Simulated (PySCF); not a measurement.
# From one method to the next for CdN (quartet), part 3 of 3

PySCF 2.14.0; each run moves one setting of the base script, with the edits that it forces. Earlier steps stand in the parts before.

### Step 5. Stability test (UHF)

Edit 3 changes step after the SCF: nevpt2 → stability; SCF type: ROHF → UHF.

Input file input.py:

```python
from pyscf import gto, scf

mol = gto.M(
    atom='Cd 0 0 0; N 0 0 1.952',
    basis='crenbl',
    ecp={'Cd': 'crenbl', 'N': 'crenbl'},
    charge=0,
    spin=3,
    verbose=4,
)
mf = scf.UHF(mol)
mf.kernel()
mf.stability(internal=True, external=True)
mf.dip_moment()
print('orbital energies (hartree):', [e[max(0, n-3):n+3].round(4) for e, n in zip(mf.mo_energy, mol.nelec)])
```

Started as:

```console
OMP_NUM_THREADS=1 python input.py
```

Output:

```text
[... 20 set-up lines left out, the same as in an earlier log ...]
******** <class 'pyscf.scf.uhf.UHF'> ********
method = UHF
[... 12 set-up lines left out, the same as in an earlier log ...]
number electrons alpha = 14  beta = 11
[... 1 set-up line left out, the same as in an earlier log ...]
init E= -140.948939003683
[... the frontier-level lines of each cycle are left out ...]

cycle= 1 E= -174.854067982831  delta_E= -33.9  |g|= 1.73  |ddm|= 6.82
cycle= 2 E= -175.132694118161  delta_E= -0.279  |g|= 1.28  |ddm|= 2.71
cycle= 3 E= -175.494072128886  delta_E= -0.361  |g|= 0.0924  |ddm|=    1
cycle= 4 E= -175.499386619347  delta_E= -0.00531  |g|= 0.0225  |ddm|= 0.197
cycle= 5 E= -175.50054879411  delta_E= -0.00116  |g|= 0.00885  |ddm|= 0.114
cycle= 6 E= -175.500710111377  delta_E= -0.000161  |g|= 0.00351  |ddm|= 0.0412
cycle= 7 E= -175.50076632264  delta_E= -5.62e-05  |g|= 0.00235  |ddm|= 0.0243
cycle= 8 E= -175.500801448792  delta_E= -3.51e-05  |g|= 0.00154  |ddm|= 0.0219
cycle= 9 E= -175.50082109609  delta_E= -1.96e-05  |g|= 0.000423  |ddm|= 0.0254
cycle= 10 E= -175.500822249229  delta_E= -1.15e-06  |g|= 0.000117  |ddm|= 0.00615
cycle= 11 E= -175.500822312273  delta_E= -6.3e-08  |g|= 2.38e-05  |ddm|= 0.00147
cycle= 12 E= -175.50082231347  delta_E= -1.2e-09  |g|= 7.36e-06  |ddm|= 0.000141
cycle= 13 E= -175.500822313571  delta_E= -1.01e-10  |g|= 1.74e-06  |ddm|= 3.06e-05
Extra cycle  E= -175.500822313575  delta_E= -4.01e-12  |g|= 9.29e-07  |ddm|= 3.67e-06
converged SCF energy = -175.500822313575  <S^2> = 3.8120687  2S+1 = 4.0309149
uhf_internal: lowest eigs of H = [0.09108337 0.09108438 0.14243355]
<class 'pyscf.scf.uhf.UHF'> wavefunction is stable in the internal stability analysis
uhf_real2complex: lowest eigs of H = [0.06294323 0.06294808 0.14153602]
<class 'pyscf.scf.uhf.UHF'> wavefunction is stable in the real -> complex stability analysis
uhf_external: lowest eigs of H = [1.87528911e-06 2.61623564e-02 6.10828067e-02]
<class 'pyscf.scf.uhf.UHF'> wavefunction is stable in the UHF/UKS -> GHF/GKS stability analysis
Dipole moment(X, Y, Z, Debye):  0.00000, -0.00000, -1.45258
orbital energies (hartree): [array([-0.5202, -0.4966, -0.2857,  0.0434,  0.0434,  0.0937]), array([-0.7502, -0.6856, -0.3161,  0.0314,  0.0358,  0.0358])]
```

It took 3.7 s on 1 thread of Arm Neoverse N1, shared host.

Outcome: E(SCF) = -175.500822 Eh (-0.3391 eV from the base), 13 cycles, ⟨S²⟩ = 3.812, μ = 1.45 D, internal stable; real -> complex stable; UHF/UKS -> GHF/GKS stable.

### Step 6. MP2 (UHF)

Edit 4 changes step after the SCF: nevpt2 → mp2; SCF type: ROHF → UHF.

Input file input.py:

```python
from pyscf import gto, scf, mp

mol = gto.M(
    atom='Cd 0 0 0; N 0 0 1.952',
    basis='crenbl',
    ecp={'Cd': 'crenbl', 'N': 'crenbl'},
    charge=0,
    spin=3,
    verbose=4,
)
mf = scf.UHF(mol)
mf.kernel()
mp.MP2(mf).kernel()
mf.dip_moment()
print('orbital energies (hartree):', [e[max(0, n-3):n+3].round(4) for e, n in zip(mf.mo_energy, mol.nelec)])
```

Started as:

```console
OMP_NUM_THREADS=1 python input.py
```

Output:

```text
[... 36 set-up lines left out, the same as in an earlier log ...]
init E= -140.948939003683
[... the frontier-level lines of each cycle are left out ...]

cycle= 1 E= -174.854067982831  delta_E= -33.9  |g|= 1.73  |ddm|= 6.82
cycle= 2 E= -175.132694118161  delta_E= -0.279  |g|= 1.28  |ddm|= 2.71
cycle= 3 E= -175.494072128886  delta_E= -0.361  |g|= 0.0924  |ddm|=    1
cycle= 4 E= -175.499386619347  delta_E= -0.00531  |g|= 0.0225  |ddm|= 0.197
cycle= 5 E= -175.50054879411  delta_E= -0.00116  |g|= 0.00885  |ddm|= 0.114
cycle= 6 E= -175.500710111377  delta_E= -0.000161  |g|= 0.00351  |ddm|= 0.0412
cycle= 7 E= -175.50076632264  delta_E= -5.62e-05  |g|= 0.00235  |ddm|= 0.0243
cycle= 8 E= -175.500801448792  delta_E= -3.51e-05  |g|= 0.00154  |ddm|= 0.0219
cycle= 9 E= -175.50082109609  delta_E= -1.96e-05  |g|= 0.000423  |ddm|= 0.0254
cycle= 10 E= -175.500822249229  delta_E= -1.15e-06  |g|= 0.000117  |ddm|= 0.00615
cycle= 11 E= -175.500822312273  delta_E= -6.3e-08  |g|= 2.38e-05  |ddm|= 0.00147
cycle= 12 E= -175.50082231347  delta_E= -1.2e-09  |g|= 7.36e-06  |ddm|= 0.000141
cycle= 13 E= -175.500822313571  delta_E= -1.01e-10  |g|= 1.74e-06  |ddm|= 3.06e-05
Extra cycle  E= -175.500822313575  delta_E= -4.01e-12  |g|= 9.29e-07  |ddm|= 3.67e-06
converged SCF energy = -175.500822313575  <S^2> = 3.8120687  2S+1 = 4.0309149

******** <class 'pyscf.mp.ump2.UMP2'> ********
nocc = (np.int64(14), np.int64(11)), nmo = (56, 56)
E(UMP2) = -175.796863029672  E_corr = -0.296040716097135
E(SCS-UMP2) = -175.779909161897  E_corr = -0.279086848322253
E_corr(same-spin) = -0.0878792434549725
E_corr(oppo-spin) = -0.208161472642163
Dipole moment(X, Y, Z, Debye):  0.00000, -0.00000, -1.45258
orbital energies (hartree): [array([-0.5202, -0.4966, -0.2857,  0.0434,  0.0434,  0.0937]), array([-0.7502, -0.6856, -0.3161,  0.0314,  0.0358,  0.0358])]
```

It took 2 s on 1 thread of Arm Neoverse N1, shared host.

This run: E(SCF) = -175.500822 Eh (-0.3391 eV from the base), 13 cycles, E(MP2) − E(SCF) = -0.29604 Eh, ⟨S²⟩ = 3.812, μ = 1.45 D (of the SCF density).

### Step 7. Side by side

What follows sums up all 3 parts.

```
                 run  E(SCF) (hartree)  from base (eV)  cycles  gap, α spin (eV)  SCF dipole (D)                                                                 after the SCF
                base       -175.488360               0      16               n/a            2.33  NEVPT2 correlation -8.313 eV (from the SCF energy, the CASSCF gain included)
            gradient       -175.488360          0.0000      16               n/a            2.33                                                                           n/a
               CASCI       -175.488360          0.0000      16               n/a            2.33                                                   CASCI correlation -0.116 eV
stability test (UHF)       -175.500822         -0.3391      13              8.96            1.45                                                                        stable
           MP2 (UHF)       -175.500822         -0.3391      13              8.96            1.45                                                     MP2 correlation -8.056 eV
```

Wall time on 1 thread of Arm Neoverse N1, shared host, start-up included: base 3 s; gradient 2.6 s; CASCI 2.2 s; stability test (UHF) 3.7 s; MP2 (UHF) 2 s.

Total energies from different bases, Hamiltonians or methods carry different errors, so properties are taken as differences within one set-up.
